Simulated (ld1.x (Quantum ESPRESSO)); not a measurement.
# Pseudopotential generation for Te: TM, PBEsol

Aim: build the potential from the settings below, then test how well it stands in for the atom: other configurations, scattering, ghost states and the plane-wave cutoff that it needs.

The numbers are computed with ld1.x (Quantum ESPRESSO) 7.5 (PBEsol, scalar-relativistic, spin-unpolarised reference atom).

## 1. Starting point

The settings as typed:

```
element                 : tellurium (Te, Z = 52)
type                    : norm-conserving Troullier–Martins (Kleinman–Bylander form)
frozen core             : [Kr]
valence charge          : 16
reference configuration : 4d10 5s2 5p4
partial waves           : 5s (bound): rc 1.90 bohr; 5p (bound): rc 2.25 bohr; 4d (bound): rc 0.90 bohr
local potential         : the d channel
core correction         : not asked for
```

An earlier all-electron run gives the scale for the radii.

All-electron outer shells of the reference configuration (PBEsol, scalar-relativistic, ld1.x):

```csv
shell,level (eV),outermost node (bohr),outermost maximum (bohr)
4s,-164.15,0.38,0.70
4p,-114.23,0.38,0.74
4d,-41.59,0.36,0.81
5s,-15.15,0.91,1.80
5p,-5.97,1.00,2.17
```

## 2. Generating the potential

Input file Te.in:

```
 &input
   title='Te', zed=52., rel=1, dft='PBESOL', iswitch=3,
   config='[Kr] 4d10 5s2 5p4',
   nld=3, rlderiv=2.45, eminld=-5.0, emaxld=5.0, deld=0.02
 /
 &inputp
   pseudotype=2, tm=.true., lloc=2,
   nlcc=.false.,
   file_pseudopw='Te.UPF', file_wfcaegen='ae.wfc', file_wfcncgen='nc.wfc', file_beta='beta', file_chi='chi'
 /
3
5S  1  0   2.00   0.00  1.90  1.90  0.0
5P  2  1   4.00   0.00  2.25  2.25  0.0
4D  3  2  10.00   0.00  0.90  0.90  0.0
 &test
   configts(1)='4d10 5s2 5p4'
 /
```

Command:

```sh
ld1.x < Te.in > Te.out
```

Output in Te.out (without the banner and most projector matrices):

```text
     Program LD1 v.7.5
     --------------------------- All-electron run ----------------------------

     Te
     scalar relativistic calculation

     atomic number is 52.00
     dft =PBESOL   lsd =0 sic =0 latt =0  beta=0.20 tr2=1.0E-14
     Exchange-correlation= PBESOL
                           (   1   4  10   8   0   0   0)
     mesh =1245 r(mesh) =  99.36066 a.u. xmin = -7.00 dx = 0.01250
     1 Ry =  13.60569312 eV, c = 137.03599908

     n l     nl                  e(Ry)          e(Ha)          e(eV)
     1 0     1S 1( 2.00)     -2323.5328     -1161.7664    -31613.2740
     2 0     2S 1( 2.00)      -356.3325      -178.1662     -4848.1500
     2 1     2P 1( 6.00)      -319.9262      -159.9631     -4352.8170
     3 0     3S 1( 2.00)       -70.8929       -35.4465      -964.5471
     3 1     3P 1( 6.00)       -59.0607       -29.5303      -803.5612
     4 0     4S 1( 2.00)       -12.0645        -6.0323      -164.1460
     4 1     4P 1( 6.00)        -8.3960        -4.1980      -114.2329
     3 2     3D 1(10.00)       -41.1590       -20.5795      -559.9963
     4 2     4D 1(10.00)        -3.0567        -1.5283       -41.5880
     5 0     5S 1( 2.00)        -1.1136        -0.5568       -15.1517
     5 1     5P 1( 4.00)        -0.4386        -0.2193        -5.9677

     final scf error:  2.9E-15 reached in  25 iterations

     Etot =  -13583.173909 Ry,   -6791.586954 Ha, -184808.495841 eV

     Ekin =   14230.995860 Ry,    7115.497930 Ha,  193622.562509 eV
     Encl =  -32864.785685 Ry,  -16432.392843 Ha, -447148.188587 eV
     Eh   =    5395.808825 Ry,    2697.904413 Ha,   73413.719024 eV
     Exc  =    -345.192909 Ry,    -172.596454 Ha,   -4696.588787 eV

     normalization and overlap integrals

     s(1S/1S) =  1.000000  <r> =   0.0278  <r2> =    0.0010  r(max) =   0.0178
     s(2S/2S) =  1.000000  <r> =   0.1199  <r2> =    0.0169  r(max) =   0.1014
     s(2P/2P) =  1.000000  <r> =   0.1048  <r2> =    0.0134  r(max) =   0.0810
     s(3S/3S) =  1.000000  <r> =   0.3223  <r2> =    0.1187  r(max) =   0.2934
     s(3P/3P) =  1.000000  <r> =   0.3204  <r2> =    0.1191  r(max) =   0.2861
     s(4S/4S) =  1.000000  <r> =   0.7647  <r2> =    0.6611  r(max) =   0.7038
     s(4P/4P) =  1.000000  <r> =   0.8213  <r2> =    0.7694  r(max) =   0.7399
     s(3D/3D) =  1.000000  <r> =   0.2969  <r2> =    0.1044  r(max) =   0.2372
     s(4D/4D) =  1.000000  <r> =   0.9725  <r2> =    1.1127  r(max) =   0.8076
     s(5S/5S) =  1.000000  <r> =   2.0831  <r2> =    4.9312  r(max) =   1.7972
     s(5P/5P) =  1.000000  <r> =   2.6634  <r2> =    8.2277  r(max) =   2.1679

     ------------------------ End of All-electron run ------------------------

     --------------------- Generating NC pseudopotential ---------------------

      Generating local pot.: lloc=2, matching radius rcloc =   0.9000

      Wfc   5S  rcut= 1.913  Using Troullier-Martins method

      Wfc   5P  rcut= 2.223  Using Troullier-Martins method

     ------------------- End of pseudopotential generation -------------------

     [... the all-electron block is printed once more ...]


     Computing logarithmic derivative in   2.44129
     Message from routine run_pseudo:
     Warning: convergence not achieved
     Computing logarithmic derivative in   2.44129
     Computing the partial wave expansion
     R is outside the sphere for l=    0 j= 0.00
     R is outside the sphere for l=    1 j= 0.00
       no projector for channel:   2

     ---------------------- Testing the pseudopotential ----------------------

     Te
     scalar relativistic calculation

     atomic number is 52.00   valence charge is 16.00
     dft =PBESOL   lsd =0 sic =0 latt =0  beta=0.20 tr2=1.0E-14
     mesh =1245 r(mesh) =  99.36066 xmin = -7.00 dx = 0.01250

     n l     nl             e AE (Ry)        e PS (Ry)    De AE-PS (Ry)
     3 2     4D   1(10.00)       -3.05666       -3.05664       -0.00002
     1 0     5S   1( 2.00)       -1.11363       -1.11364        0.00001
     2 1     5P   1( 4.00)       -0.43862       -0.43862        0.00000

     eps = 2.3E-11  iter =201

     Etot =  -13583.173909 Ry,   -6791.586954 Ha, -184808.495841 eV
     Etotps =  -188.593128 Ry,     -94.296564 Ha,   -2565.940228 eV

     Ekin =     129.542304 Ry,      64.771152 Ha,    1762.512838 eV
     Encl =    -463.457367 Ry,    -231.728684 Ha,   -6305.658714 eV
     Ehrt =     160.083138 Ry,      80.041569 Ha,    2178.042046 eV
     Ecxc =     -19.580946 Ry,      -9.790473 Ha,    -266.412349 eV
     Epseu=       4.819744 Ry,       2.409872 Ha,      65.575952 eV

     ---------------------- End of pseudopotential test ----------------------
```

Run time: 5 s. Hardware: 1 thread of Neoverse-V2, shared host. (Generation and the later configuration tests together.)

Partial waves on a coarse radial grid (AE all-electron, PS pseudo):

| r (bohr) | 5s AE | 5s PS |
| --- | --- | --- |
| 0.113 | -0.1035 | 0.0185 |
| 0.225 | 0.2586 | 0.0384 |
| 0.338 | 0.0892 | 0.0618 |
| 0.450 | -0.2249 | 0.0902 |
| 0.563 | -0.3905 | 0.1263 |
| 0.675 | -0.3695 | 0.1718 |
| 0.788 | -0.2242 | 0.2293 |
| 0.900 | -0.0258 | 0.2989 |
| 1.013 | 0.1805 | 0.3809 |
| 1.125 | 0.3639 | 0.4703 |
| 1.238 | 0.5159 | 0.5621 |
| 1.350 | 0.6308 | 0.6462 |
| 1.463 | 0.7126 | 0.7158 |
| 1.575 | 0.7643 | 0.7644 |
| 1.688 | 0.7917 | 0.7916 |
| 1.800 | 0.7988 | 0.7988 |
| 1.913 | 0.7904 | 0.7904 |
| 2.025 | 0.7702 | 0.7702 |
| 2.138 | 0.7412 | 0.7412 |
| 2.250 | 0.7064 | 0.7064 |
| 2.363 | 0.6674 | 0.6674 |
| 2.475 | 0.6265 | 0.6265 |
| 2.588 | 0.5843 | 0.5843 |
| 2.700 | 0.5426 | 0.5426 |
| 2.813 | 0.5013 | 0.5013 |
| 2.925 | 0.4618 | 0.4618 |

## 3. Testing the new file in other configurations

Input file Te.test.in:

```
 &input
   title='Te', zed=52., rel=1, dft='PBESOL', iswitch=2,
   config='[Kr] 4d10 5s2 5p4'
 /
 &test
   file_pseudo='Te.UPF', nconf=8,
   configts(1)='4d10 5s2 5p4',
   configts(2)='4d10 5s2 5p3',
   configts(3)='4d10 5s2 5p2',
   configts(4)='4d10 5s2 5p1',
   configts(5)='4d10 5s2 5p4.3',
   configts(6)='4d10 5s0 5p6',
   configts(7)='4d10 5s1 5p5',
   configts(8)='4d9 5s2 5p4'
 /
```

Command:

```sh
ld1.x < Te.test.in > Te.test.out
```

Te.test.out, the pseudopotential blocks, each with the warnings that came before it:

```text
     Warning: convergence not achieved
     ---------------------- Testing the pseudopotential ----------------------

     Te
     scalar relativistic calculation

     atomic number is 52.00   valence charge is 16.00
     dft =PBESOL   lsd =0 sic =0 latt =0  beta=0.20 tr2=1.0E-14
     mesh =1245 r(mesh) =  99.36066 xmin = -7.00 dx = 0.01250

     n l     nl             e AE (Ry)        e PS (Ry)    De AE-PS (Ry)
     3 2     4D   1(10.00)       -3.05666       -3.05664       -0.00002
     1 0     5S   1( 2.00)       -1.11363       -1.11364        0.00001
     2 1     5P   1( 4.00)       -0.43862       -0.43862        0.00000

     eps = 2.4E-11  iter =201

     Etot =  -13583.173909 Ry,   -6791.586954 Ha, -184808.495841 eV
     Etotps =  -188.593128 Ry,     -94.296564 Ha,   -2565.940228 eV

     Ekin =     129.542304 Ry,      64.771152 Ha,    1762.512838 eV
     Encl =    -463.457367 Ry,    -231.728684 Ha,   -6305.658714 eV
     Ehrt =     160.083138 Ry,      80.041569 Ha,    2178.042046 eV
     Ecxc =     -19.580946 Ry,      -9.790473 Ha,    -266.412349 eV
     Epseu=       4.819744 Ry,       2.409872 Ha,      65.575952 eV

     ---------------------- End of pseudopotential test ----------------------

     Warning: convergence not achieved
     ---------------------- Testing the pseudopotential ----------------------

     Te
     [...]
     n l     nl             e AE (Ry)        e PS (Ry)    De AE-PS (Ry)
     3 2     4D   1(10.00)       -3.72087       -3.71644       -0.00443
     1 0     5S   1( 2.00)       -1.72772       -1.72720       -0.00052
     2 1     5P   1( 3.00)       -1.00816       -1.00795       -0.00021

     eps = 1.5E-11  iter =201

     Etot =  -13582.457072 Ry,   -6791.228536 Ha, -184798.742778 eV
     Etotps =  -187.876203 Ry,     -93.938102 Ha,   -2556.185964 eV
     dEtot_ae =       0.716837 Ry
     dEtot_ps =       0.716925 Ry,   Delta E=      -0.000088 Ry

     [...]
     ---------------------- End of pseudopotential test ----------------------

     Warning: convergence not achieved
     ---------------------- Testing the pseudopotential ----------------------

     Te
     [...]
     n l     nl             e AE (Ry)        e PS (Ry)    De AE-PS (Ry)
     3 2     4D   1(10.00)       -4.47959       -4.46780       -0.01178  !
     1 0     5S   1( 2.00)       -2.41080       -2.40944       -0.00136
     2 1     5P   1( 2.00)       -1.64323       -1.64261       -0.00062

     eps = 9.3E-12  iter =201

     Etot =  -13581.136391 Ry,   -6790.568195 Ha, -184780.773992 eV
     Etotps =  -186.555572 Ry,     -93.277786 Ha,   -2538.217866 eV
     dEtot_ae =       2.037518 Ry
     dEtot_ps =       2.037556 Ry,   Delta E=      -0.000038 Ry

     [...]
     ---------------------- End of pseudopotential test ----------------------

     Warning: convergence not achieved
     ---------------------- Testing the pseudopotential ----------------------

     Te
     [...]
     n l     nl             e AE (Ry)        e PS (Ry)    De AE-PS (Ry)
     3 2     4D   1(10.00)       -5.31472       -5.29250       -0.02221  !
     1 0     5S   1( 2.00)       -3.14526       -3.14271       -0.00254
     2 1     5P   1( 1.00)       -2.32733       -2.32606       -0.00127

     eps = 1.8E-11  iter =201

     Etot =  -13579.155171 Ry,   -6789.577586 Ha, -184753.818130 eV
     Etotps =  -184.574742 Ry,     -92.287371 Ha,   -2511.267300 eV
     dEtot_ae =       4.018738 Ry
     dEtot_ps =       4.018386 Ry,   Delta E=       0.000352 Ry

     [...]
     ---------------------- End of pseudopotential test ----------------------

     Warning: convergence not achieved
     ---------------------- Testing the pseudopotential ----------------------

     Te
     [...]
     n l     nl             e AE (Ry)        e PS (Ry)    De AE-PS (Ry)
     3 2     4D   1(10.00)       -2.88044       -2.88119        0.00076
     1 0     5S   1( 2.00)       -0.94720       -0.94730        0.00010
     2 1     5P   1( 4.30)       -0.28440       -0.28444        0.00003

     eps = 1.1E-13  iter =201

     Etot =  -13583.282113 Ry,   -6791.641056 Ha, -184809.968027 eV
     Etotps =  -188.701361 Ry,     -94.350681 Ha,   -2567.412813 eV
     dEtot_ae =      -0.108204 Ry
     dEtot_ps =      -0.108233 Ry,   Delta E=       0.000029 Ry

     [...]
     ---------------------- End of pseudopotential test ----------------------

     ---------------------- Testing the pseudopotential ----------------------

     Te
     [...]
     n l     nl             e AE (Ry)        e PS (Ry)    De AE-PS (Ry)
     3 2     4D   1(10.00)       -3.25005       -3.25408        0.00403
     1 0     5S   1( 0.00)       -1.22087       -1.22089        0.00002
     2 1     5P   1( 6.00)       -0.51712       -0.51669       -0.00043

     eps = 3.6E-15  iter = 13

     Etot =  -13581.794612 Ry,   -6790.897306 Ha, -184789.729551 eV
     Etotps =  -187.213366 Ry,     -93.606683 Ha,   -2547.167602 eV
     dEtot_ae =       1.379297 Ry
     dEtot_ps =       1.379763 Ry,   Delta E=      -0.000466 Ry

     [...]
     ---------------------- End of pseudopotential test ----------------------

     Warning: convergence not achieved
     ---------------------- Testing the pseudopotential ----------------------

     Te
     [...]
     n l     nl             e AE (Ry)        e PS (Ry)    De AE-PS (Ry)
     3 2     4D   1(10.00)       -3.15546       -3.15707        0.00160
     1 0     5S   1( 1.00)       -1.16895       -1.16889       -0.00005
     2 1     5P   1( 5.00)       -0.47910       -0.47887       -0.00023

     eps = 4.0E-11  iter =201

     Etot =  -13582.491441 Ry,   -6791.245721 Ha, -184799.210392 eV
     Etotps =  -187.910533 Ry,     -93.955267 Ha,   -2556.653048 eV
     dEtot_ae =       0.682468 Ry
     dEtot_ps =       0.682595 Ry,   Delta E=      -0.000127 Ry

     [...]
     ---------------------- End of pseudopotential test ----------------------

     BEWARE! Errors in PS-KS equations
     Warning: n=1, l=0 expected 0 nodes, found 1
     Warning: n=2, l=1 expected 0 nodes, found 1
     Warning: n=3, l=2 expected 0 nodes, found 1
     ---------------------- Testing the pseudopotential ----------------------

     Te
     [...]
     n l     nl             e AE (Ry)        e PS (Ry)    De AE-PS (Ry)
     3 2     4D   1( 9.00)       -4.20259       -3.56793       -0.63466  !
     1 0     5S   1( 2.00)       -1.88874       -0.01552       -1.87322  !
     2 1     5P   1( 4.00)       -1.11519       -0.00001       -1.11518  !

     eps = 3.1E-17  iter = 54

     Etot =  -13579.558180 Ry,   -6789.779090 Ha, -184759.301342 eV
     Etotps =   -32.142494 Ry,     -16.071247 Ha,    -437.320910 eV
     dEtot_ae =       3.615729 Ry
     dEtot_ps =     156.450634 Ry,   Delta E=    -152.834905 Ry

     [...]
     ---------------------- End of pseudopotential test ----------------------
```

1 test gave no usable energy difference (4d9 5s2 5p4).

The tests as a table, with energies relative to 4d10 5s2 5p4. A star marks tests that logged a warning. The frozen-core shift comes from a second all-electron run, not shown, with the core orbitals held at their reference shape; it is that run's ΔE less the relaxed one.

```tsv
valence configuration	charge	ΔE all-electron (eV)	error AE − PS (meV)	frozen-core shift (meV)
4d10 5s2 5p3 *	+1	9.753	-1.2	+1.9
4d10 5s2 5p2 *	+2	27.722	-0.5	+6.3
4d10 5s2 5p1 *	+3	54.678	+4.8	+15
4d10 5s2 5p4.3 *	-0.3	-1.472	+0.4	-0.2
4d10 5s0 5p6	0	18.766	-6.3	+1.9
4d10 5s1 5p5 *	0	9.285	-1.7	+0.5
```

## 4. Scattering by logarithmic derivatives

Taken from the files of the generation run. The phase is arctan(r·u′/u) with u = r·R, unwrapped, with energies in Ry. A pole is an energy at which the radial function vanishes at the test radius. The pseudo phase is shifted by a multiple of π to meet the all-electron one at the reference energy. Levels narrower than the energy grid can be missing from the poles. The last column is the largest difference on the grid between −1 and +1 Ry.

| channel | radius (bohr) | reference (Ry) | poles AE | poles PS | window around the reference with phases within 0.05 rad (Ry) | largest difference near zero (rad) |
| --- | --- | --- | --- | --- | --- | --- |
| s | 2.44 | -1.11 | 0.29 | 0.25 | below 1.9 | 0.014 |
| p | 2.44 | -0.44 | 1.73 | 1.66 | below 3.7 | 0.004 |
| d | 2.44 | -3.06 | -3.00, 4.24 | -3.00, 4.22 | the whole range | 0.006 |

Phases (rad) along the scan:

| E (Ry) | s AE | s PS | d AE | d PS |
| --- | --- | --- | --- | --- |
| -5.00 | 1.347 | 1.347 | 1.379 | 1.379 |
| -4.48 | 1.327 | 1.326 | 1.365 | 1.365 |
| -3.96 | 1.298 | 1.297 | 1.343 | 1.343 |
| -3.44 | 1.257 | 1.256 | 1.288 | 1.288 |
| -2.92 | 1.190 | 1.188 | -1.677 | -1.677 |
| -2.40 | 1.061 | 1.058 | -1.791 | -1.791 |
| -1.88 | 0.711 | 0.706 | -1.833 | -1.833 |
| -1.36 | -0.448 | -0.449 | -1.876 | -1.876 |
| -0.84 | -1.226 | -1.227 | -1.935 | -1.936 |
| -0.32 | -1.454 | -1.456 | -2.028 | -2.028 |
| 0.20 | -1.558 | -1.563 | -2.200 | -2.201 |
| 0.72 | -1.623 | -1.634 | -2.598 | -2.601 |
| 1.24 | -1.675 | -1.695 | -3.464 | -3.471 |
| 1.76 | -1.725 | -1.763 | -4.139 | -4.144 |
| 2.28 | -1.780 | -1.864 | -4.415 | -4.417 |
| 2.80 | -1.853 | -2.091 | -4.547 | -4.548 |
| 3.32 | -1.967 | -3.074 | -4.625 | -4.626 |
| 3.84 | -2.184 | -4.284 | -4.679 | -4.681 |
| 4.36 | -2.713 | -4.558 | -4.721 | -4.723 |
| 4.88 | -3.643 | -4.671 | -4.758 | -4.760 |

## 5. Plane-wave convergence, by spherical Bessel functions

This step uses the generator's waves and projectors in a separate script. Basis: spherical Bessel functions vanishing at 20 bohr, q² up to the cutoff; potential fixed at the reference.

All-electron valence levels (Ry): 5s -1.1136, 5p -0.4386, 4d -3.0567. The lowest levels of each channel (Ry) by cutoff; the last column sums, over occupied levels, occupation times the distance from the level at 400 Ry. A positive value at high cutoff is not a bound level.

| cutoff (Ry) | s #1 | s #2 | p #1 | p #2 | d #1 | f #1 | Σ f·Δε (mRy) |
| --- | --- | --- | --- | --- | --- | --- | --- |
| 8 | -2.1036 | -1.0200 | -0.4312 | 0.0274 | -0.1211 | 0.1133 | 29571.8 |
| 15 | -8.1103 | -1.1025 | -0.4374 | 0.0273 | -0.6317 | 0.1133 | 24276.5 |
| 21 | -13.0898 | -1.1063 | -0.4407 | 0.0226 | -1.2395 | 0.1133 | 18194.5 |
| 35 | -17.5024 | -1.1131 | -4.2979 | -0.4386 | -2.1844 | 0.1133 | 8723.6 |
| 45 | -18.5602 | -1.1134 | -5.6021 | -0.4386 | -2.5950 | 0.1133 | 4617.0 |
| 60 | -19.0861 | -1.1136 | -6.3817 | -0.4386 | -2.9068 | 0.1133 | 1499.0 |
| 80 | -19.2147 | -1.1136 | -6.7489 | -0.4386 | -3.0195 | 0.1133 | 371.0 |
| 110 | -19.2380 | -1.1136 | -6.8298 | -0.4386 | -3.0534 | 0.1133 | 32.7 |
| 140 | -19.2382 | -1.1136 | -6.8345 | -0.4386 | -3.0564 | 0.1133 | 2.8 |
| 160 | -19.2386 | -1.1136 | -6.8346 | -0.4386 | -3.0566 | 0.1133 | 0.9 |
| 200 | -19.2392 | -1.1136 | -6.8347 | -0.4386 | -3.0566 | 0.1133 | 0.5 |
| 400 | -19.2396 | -1.1136 | -6.8351 | -0.4386 | -3.0566 | 0.1133 | 0.0 |

The sum stays within 10 mRy from 140 Ry and within 1 mRy from 160 Ry. The sum leaves out empty levels, which can need more. Ghost test: ghost states, bound below the all-electron valence or empty levels of the same l: s at -261.8 eV, p at -93.0 eV.

## 6. What came out

| quantity | value |
| --- | --- |
| cutoffs for 10 and 1 mRy, occupied levels | 140 Ry and 160 Ry |
| bound ghosts | s at -261.77 eV, p at -93.00 eV |
| largest test error (AE − PS) | -6.3 meV, for 4d10 5s0 5p6 (1 test unsolved) |
| largest phase difference near zero energy, channels read | 0.014 rad |

A bound ghost (s, p) makes it unfit for use: electrons can fall into a state that the atom doesn't have. By total energies transferability is good where solved: the largest error is 6.3 meV on 18.8 eV, for 4d10 5s0 5p6. Atomic tests can pass in spite of a ghost, since they solve only for the levels asked. Of the tests 1 gave no usable energy difference, which is a warning in itself. The potential is very hard: the looser tolerance needs 140 Ry. The slowest occupied level is 4d: taken alone it needs 140 Ry to come within 1 mRy, against 35 Ry for 5s. Near zero energy the phases of the channels with partial waves agree within 0.014 rad. These are tests on the free atom; a crystal test is still owed.
